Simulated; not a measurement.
**Li: from a guess to a relaxed structure**

Where does this trial cell of Li go when cell and atoms are let free?

Computed with an electronic-structure code (DFT PBE, scalar-relativistic, plane waves, PAW, unless a step's input says otherwise).

## 1. The starting structure

Symmetry: P4/mmm, No. 123, tetragonal system. The conventional cell has a = 2.312 Å, b = 2.312 Å, c = 14.000 Å, α = 90.00°, β = 90.00°, γ = 90.00°. Li (site symmetry 4/mmm) has 4 Li at 2.31 Å as nearest neighbours.

Coordinates:

```cif
data_structure
_symmetry_space_group_name_H-M 'P4/mmm'
_symmetry_Int_Tables_number 123
_cell_length_a 2.3125
_cell_length_b 2.3125
_cell_length_c 14.0000
_cell_angle_alpha 90.000
_cell_angle_beta 90.000
_cell_angle_gamma 90.000
_cell_volume 74.87
loop_
_atom_site_label
_atom_site_type_symbol
_atom_site_symmetry_multiplicity
_atom_site_Wyckoff_symbol
_atom_site_fract_x
_atom_site_fract_y
_atom_site_fract_z
_atom_site_occupancy
Li1 Li 1 d 0.50000 0.50000 0.50000 1
```

A structure generator made this guess: random sheet by layer group and Wyckoff sites. Its size is a rough estimate.

Only a and b are periodic; c spans vacuum, so the box's volume, pressure and space group aren't properties of the sheet.

## 2. Probe: one point on a coarse mesh

input.yaml reads:

```yaml
crystal:
  lattice:
    - [2.3125, 0.0, 0.0]
    - [0.0, 2.3125, 0.0]
    - [0.0, 0.0, 14.0]
  atoms:
    - { symbol: Li, position: [0.5, 0.5, 0.5] }
  periodic: [true, true, false]
basis:
  ecutwfc: 420
kpoints:
  mp_grid: { grid: [8, 8, 1] }
hamiltonian:
  xc: pbe
scf:
  occupations: { method: gaussian, width: 0.1 }
  lower_state_search: "off"
output:
  forces: true
  stress: true
  eigenvalues: true
```

Launch:

```
$ dft run input.yaml --threads 1 --pin off --max-ram 2048MiB --backend cpu --events-out ev --progress --plain --runs-dir out
```

The program printed, cut to the lines that bear on the results:

```text
Warning: crystal.periodic: the lattice vector that does not repeat stood 0.000° off the slab's normal, 14.000 Å along it as the deck builds it. The run solves the slab on a vector along the normal, 23.800 Å long, with every atom where it was (on the deck's vector they left 14.00 Å outside [...]
Warning: RAYON_NUM_THREADS=1 ignored (pool sized by the plan → 1); use --threads N
[...]
Pseudopotentials: kind: paw
Pseudopotential: Li, paw, valence charge 3, recommended cutoff 420 eV (normal), Li.paw
Functional definition: PBE
[...]
Crystal: 1 atoms, lattice volume = 127.274 Å³
Basis set: ecut = 420 eV, 2499 PW (Γ), exchange–correlation on 32×32×320 points (8 copies of the dense FFT grid, shifted against one another)
Bands: 6, of which v1, the nominal top of the filled ones, is band 2 counted from 1 (1 counted from 0)
Symmetry: 16 space group operations
[...]
SCF iter   1: F=—  HF=-203.748519 eV  |F-HF|=—  |Δ(HF+E_count)|=         —  Δρ=1.07e-3  dr2=4.04e-3  ethr=1.77e-3  ⟨swp⟩=6.3  Hψ=898  notcnv=0
[...]
SCF iter   6: F=-203.750072 eV  HF=-203.750072 eV  |F-HF|=5.23e-8  |Δ(HF+E_count)|=   4.30e-7  Δρ=5.42e-6  dr2=2.44e-8  ethr=3.33e-9  ⟨swp⟩=8.4  Hψ=559  notcnv=0
[...]
SCF converged after 6 iterations
Free energy (F): -203.750072 eV
[...]
E sigma→0 (E₀):  -203.746899 eV
Entropy (-TS):   -0.006345 eV (-6.345 meV/atom)
Fermi energy:    -3.724055 eV
[...]
--- Forces (eV/Å), atoms counted from 1 ---
  atom   1  Li     0.00000000    -0.00000000     0.00000000
[...]
--- 2D stress c σ (N/m, compression-positive) ---
        5.497650       0.000000       0.000000
        0.000000       5.497650       0.000000
        0.000000       0.000000       0.000000
  P = ½ c Tr σ = 5.4977 N/m
--- Band table (eV; the first three rows and the last of 15) ---
  k-point 0: bands = ["-50.5675", "-6.1418", "-4.0243", "-0.5216 (-0.5272°)", "-0.0711", "0.6832"]
[...]
  ° read free of the cell's end (the report's vacuum.weakly_bound_levels)
```

Run time: 1 s. Hardware: 1 thread of Arm Neoverse V1, shared host; peak memory 0.27 GiB.

Read-out: largest force 0.00 eV/Å, gap on this mesh none (metal). A cheap, loose relaxation comes first.

(Part 1 of 3 ends here.)
